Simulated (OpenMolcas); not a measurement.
# Pt⁵⁺ with 6 ligands (chloride): CASSCF and CASPT2 levels and susceptibility

Aim: the ligand-field states of Pt⁵⁺ in this surrounding, its lowest levels with spin-orbit coupling and its magnetic susceptibility.

Program: OpenMolcas 26.06. Level of theory: state-averaged CASSCF and CASPT2, spin-orbit coupling by RASSI with atomic mean-field integrals. These are calculated values, not measurements, unless marked.

## 1. Starting point

```
Species                           : Pt⁵⁺ (platinum, Z = 78, 73 electrons)
Basis                             : ANO-RCC-VTZP [8s7p5d3f1g], 192 functions with the ligands
Scalar Hamiltonian                : DKH2, point nucleus
Inactive shells                   : 1s 2s 2p 3s 3p 3d 4s 4p 4d 4f 5s 5p of the metal, and all ligand shells
Active space                      : 5 electrons in 5 orbitals (5d)
Some configurations of this space : 5d5
Orbitals                          : optimised for each spin and parity, averaged over all roots
```

The outer shells:

5d5
```
5d [↑ ][↑ ][↑ ][↑ ][↑ ]
```

Pt⁵⁺ is taken with 6 ligands (chloride) in octahedron coordination (Oh) at 2.23 Å. A charge of +0.167 e stands 2.4 Å behind each ligand. Ligand basis ANO-RCC-VDZP. The distances are assumed, not relaxed.

```xyz
7

Pt    0.0000    0.0000    0.0000
Cl    2.2300    0.0000    0.0000
Cl    0.0000    2.2300    0.0000
Cl   -2.2300    0.0000    0.0000
Cl    0.0000   -2.2300    0.0000
Cl    0.0000    0.0000    2.2300
Cl    0.0000    0.0000   -2.2300
```

Each step is its own input file, run in one work folder so that later steps find the files of earlier ones. Labels, J, g values, rates, χT and fits are worked out afterwards by a script from the matrices that RASSI stores. The input lists half of the charges; inversion (Group=XYZ) makes the rest.

## 2. One- and two-electron integrals

The input, a.inp:

```
&GATEWAY
Coord
7

Pt 0.0 0.0 0.0
Cl 2.230000 0.000000 0.000000
Cl 0.000000 2.230000 0.000000
Cl -2.230000 0.000000 0.000000
Cl 0.000000 -2.230000 0.000000
Cl 0.000000 0.000000 2.230000
Cl 0.000000 0.000000 -2.230000
Basis=Pt.ANO-RCC-VTZP,Cl.ANO-RCC-VDZP
Group=XYZ
NoMove
AngMom=0.0 0.0 0.0
AMFI
RICD
XField
3 Angstrom 0
4.630000 0.000000 0.000000 0.166667
0.000000 4.630000 0.000000 0.166667
0.000000 0.000000 4.630000 0.166667
&SEWARD
```

On the command line:

```
$ OMP_NUM_THREADS=1 MOLCAS_MEM=2457 MOLCAS_PROJECT=a pymolcas a.inp > a.log
```

Output:

```text
Basis set label: PT.ANO-RCC...8S7P5D3F1G.

      Electronic valence basis set:
      ------------------
      Associated Effective Charge  78.000000 au
      Associated Actual Charge     78.000000 au
      Nuclear Model: Point charge

      Shell  nPrim  nBasis  Cartesian Spherical Contaminant
         s      24       8        X
         p      21       7        X
         d      15       5                 X
         f      11       3                 X
         g       4       1                 X
                  Relativistic Douglas-Kroll-Hess integrals:
                    - DKH order of Hamiltonian: 2
                    - DKH order of Properties : 0
                  Atomic mean-field integrals
```

## 3. Reference wave functions, sextets of even parity, 1 root

The input, a.inp:

```
&RASSCF
FileOrb=start.orb
Symmetry=1
Spin=6
nActEl=5 0 0
Inactive=42 46
Ras2=5 0
CIRoot=1 1 1
SDav=1
CIMx=300
Iter=150 100
PrWF=0.3
OrbListing=Nothing
MaxOrb=0
LevShft=1.0
>>> COPY $Project.JobIph JOB001
```

start.orb holds start orbitals that the driver prepared beforehand, or those of the step before.

Output (excerpt; [...] marks lines left out):

```text
[...]
      Number of active orbitals                  5
[...]
      Spin quantum number                      2.5
[...]
      Active orbitals                            5   0
[...]
      Number of CSFs                             1
      Number of root(s) required                 1
[...]
      Convergence after 21 iterations
[...]
      Natural orbitals and occupation numbers for root  1
      sym 1:   1.000000   1.000000   1.000000   1.000000   1.000000
::    RASSCF root number  1 Total energy: -21161.48889633
```

## 4. CASSCF: quartets of even parity, 24 roots

The input, a.inp:

```
&RASSCF
FileOrb=start.orb
Symmetry=1
Spin=4
nActEl=5 0 0
Inactive=42 46
Ras2=5 0
CIRoot=24 24 1
SDav=24
CIMx=300
Iter=150 100
PrWF=0.3
OrbListing=Nothing
MaxOrb=0
LevShft=1.0
>>> COPY $Project.JobIph JOB002
```

Output (excerpt; [...] marks lines left out):

```text
[...]
      Number of active orbitals                  5
[...]
      Spin quantum number                      1.5
[...]
      Active orbitals                            5   0
[...]
      Number of CSFs                            24
      Number of root(s) required                24
[...]
      Convergence after 16 iterations
[...]
      Natural orbitals and occupation numbers for root  1
      sym 1:   0.001922   1.998078   1.000006   0.999940   1.000054
      Natural orbitals and occupation numbers for root  2
      sym 1:   0.003516   1.000431   1.001603   1.996481   0.997969
      Natural orbitals and occupation numbers for root  3
      sym 1:   1.996476   1.000432   0.997963   1.001608   0.003522
::    RASSCF root number  1 Total energy: -21161.58569608
::    RASSCF root number  2 Total energy: -21161.58569608
::    RASSCF root number  3 Total energy: -21161.58569608
[...]
::    RASSCF root number 21 Total energy: -21161.26354019
::    RASSCF root number 22 Total energy: -21161.24035141
::    RASSCF root number 23 Total energy: -21161.24035141
::    RASSCF root number 24 Total energy: -21161.24035141
```

## 5. Reference wave functions, doublets of even parity, 75 roots

The input, a.inp:

```
&RASSCF
FileOrb=start.orb
Symmetry=1
Spin=2
nActEl=5 0 0
Inactive=42 46
Ras2=5 0
CIRoot=75 75 1
SDav=75
CIMx=300
Iter=150 100
PrWF=0.3
OrbListing=Nothing
MaxOrb=0
LevShft=1.0
>>> COPY $Project.JobIph JOB003
```

Output (excerpt; [...] marks lines left out):

```text
[...]
      Number of active orbitals                  5
[...]
      Spin quantum number                      0.5
[...]
      Active orbitals                            5   0
[...]
      Number of CSFs                            75
      Number of root(s) required                75
[...]
      Convergence after 15 iterations
[...]
      Natural orbitals and occupation numbers for root  1
      sym 1:   0.001774   1.995101   0.005036   1.002962   1.995128
      Natural orbitals and occupation numbers for root  2
      sym 1:   1.995132   1.995107   0.005030   1.002956   0.001774
      Natural orbitals and occupation numbers for root  3
      sym 1:   0.005177   1.003115   1.994975   1.994972   0.001761
::    RASSCF root number  1 Total energy: -21161.70910559
::    RASSCF root number  2 Total energy: -21161.70910559
::    RASSCF root number  3 Total energy: -21161.70910559
[...]
::    RASSCF root number 27 Total energy: -21161.40044218
::    RASSCF root number 28 Total energy: -21161.39260243
::    RASSCF root number 29 Total energy: -21161.39260243
::    RASSCF root number 30 Total energy: -21161.39260243
```

## 6. State interaction with spin-orbit coupling

The input, a.inp:

```
&RASSI
NrOfJobIphs=3 1 24 75
1
1 2 3 4 5 6 7 8 9 10 11 12 13 14 15 16 17 18 19 20 21 22 23 24
1 2 3 4 5 6 7 8 9 10 11 12 13 14 15 16 17 18 19 20 21 22 23 24 25 26 27
28 29 30 31 32 33 34 35 36 37 38 39 40 41 42 43 44 45 46 47 48 49 50 51
52 53 54 55 56 57 58 59 60 61 62 63 64 65 66 67 68 69 70 71 72 73 74 75
IphNames
JOB001
JOB002
JOB003
EJob
SpinOrbit
DIPRint=1.0
SOCoupling=1000.0
Subsets=2
Property=9
'ANGMOM' 1 'ANGMOM' 2 'ANGMOM' 3 'MLTPL  1' 1 'MLTPL  1' 2 'MLTPL  1' 3
'AMFI' 1 'AMFI' 2 'AMFI' 3
SOProperty=3
'ANGMOM' 1 'ANGMOM' 2 'ANGMOM' 3
```

Output (excerpt; [...] marks lines left out):

```text
SPIN-FREE ENERGIES:
  (Shifted by EMIN (a.u.) =     -21161.7091055941)
 SF State       Relative EMIN(au)   Rel lowest level(eV)    D:o, cm**(-1)
    26             0.0000000000        0.0000000000              0.0000
    27             0.0000000000        0.0000000000              0.0000
    28             0.0000000007        0.0000000179              0.0001
     2             0.1234095099        3.3581438417          27085.2567
     3             0.1234095099        3.3581438417          27085.2567
     4             0.1234095104        3.3581438552          27085.2568
     6             0.1464071070        3.9839403384          32132.6458
     5             0.1464071070        3.9839403384          32132.6458
     7             0.1464071075        3.9839403518          32132.6460
    29             0.1483216584        4.0360379362          32552.8413
[...]
Eigenvalues of complex Hamiltonian:
   -----------------------------------
  (Shifted by EMIN (a.u.) =     -21161.7091055941)
 SO State       Relative EMIN(au)   Rel lowest level(eV)    D:o, cm**(-1)
     1            -0.0217682308        0.0000000000              0.0000
     2            -0.0217682308        0.0000000000              0.0000
     3             0.0025028333        0.6604492993           5326.8828
     4             0.0025028333        0.6604492993           5326.8828
     5             0.0025028337        0.6604493107           5326.8829
     6             0.0025028337        0.6604493107           5326.8829
     7             0.1075079819        3.5177849549          28372.8491
     8             0.1075079819        3.5177849549          28372.8491
     9             0.1075079824        3.5177849692          28372.8492
    10             0.1075079824        3.5177849692          28372.8492
    11             0.1152817185        3.7293191039          30078.9871
[...]
```

Time for these steps: 1.7 min (1 thread of Arm Neoverse V2, shared host).

States without spin-orbit coupling:

```csv
state,degeneracy,E (cm-1)
doublet,3,0
quartet,3,27085
quartet,3,32133
2T1,3,32553
doublet,1,33373
doublet,3,33704
2E,2,35758
2T2,3,39187
doublet,3,39216
doublet,1,44404
2E,2,48145
6A1,1,48330
quartet,1,59357
4E,2,60796
4T2,3,63029
4E,2,63692
doublet,1,65199
2E,2,66835
doublet,3,67744
4T1,3,68187
doublet,3,69464
2T1,3,69762
doublet,1,71060
2E,2,71458
```

With spin-orbit coupling:

| E (cm-1) | Degeneracy | Label | 2S+1 | g |
| --- | --- | --- | --- | --- |
| 0.0 | 2 |  | 2 | 1.75 1.75 1.75 |
| 5327 | 4 | Γ8 | 2 |  |
| 28373 | 4 | Γ8 | 4 |  |
| 30079 | 2 | Γ7 | 4 | 2.01 2.01 2.01 |
| 31059 | 4 | Γ8 | 4 |  |
| 32114 | 2 | Γ6 | 4 | 2.94 2.94 2.94 |
| 34620 | 4 | Γ8 | 2 |  |
| 35260 | 2 |  | 4 | 2.08 2.08 2.08 |
| 35323 | 2 |  | 4 | 1.39 1.39 1.39 |
| 35463 | 4 | Γ8 | 4 |  |
| 36265 | 4 | Γ8 | 4 |  |
| 36865 | 2 |  | 2 | 0.94 0.94 0.94 |
| 37752 | 2 |  | 2 | 0.23 0.23 0.23 |
| 39615 | 4 | Γ8 | 2 |  |
| 40203 | 2 |  | 4 | 1.05 1.05 1.05 |
| 41073 | 4 | Γ8 | 2 |  |
| 42229 | 4 | Γ8 | 2 |  |
| 44101 | 2 |  | 2 | 1.04 1.04 1.04 |
| 44702 | 4 | Γ8 | 2 |  |
| 45456 | 2 |  | 2 | 0.04 0.04 0.04 |
| 49007 | 2 |  | 2 | 1.89 1.89 1.89 |
| 52908 | 2 | Γ7 | 6 | 3.21 3.21 3.21 |
| 52921 | 4 | Γ8 | 6 |  |
| 53408 | 4 | Γ8 | 2 |  |

The table of states holds 24 of 43 computed; the rest, higher up, is left out. Principal g values are given for doublets only; a zero marks a field direction without first-order Zeeman splitting.

Powder χT (cm³ K/mol): 0.29 at 2 K, 0.29 at 5 K, 0.29 at 10 K, 0.29 at 20 K, 0.30 at 50 K, 0.30 at 100 K, 0.31 at 150 K, 0.32 at 200 K, 0.33 at 250 K, 0.34 at 300 K.

A ligand-field fit to the states below 45000 cm-1 gives 10Dq = 34727 cm-1, B = 501 cm-1 and C = 1279 cm-1 (C/B = 2.55), with a deviation of 746 cm-1.

The orbitals of the open shell are 49 to 62 % metal; the Mulliken charge of the metal is +0.45 e.

[end of part 1 of 2]
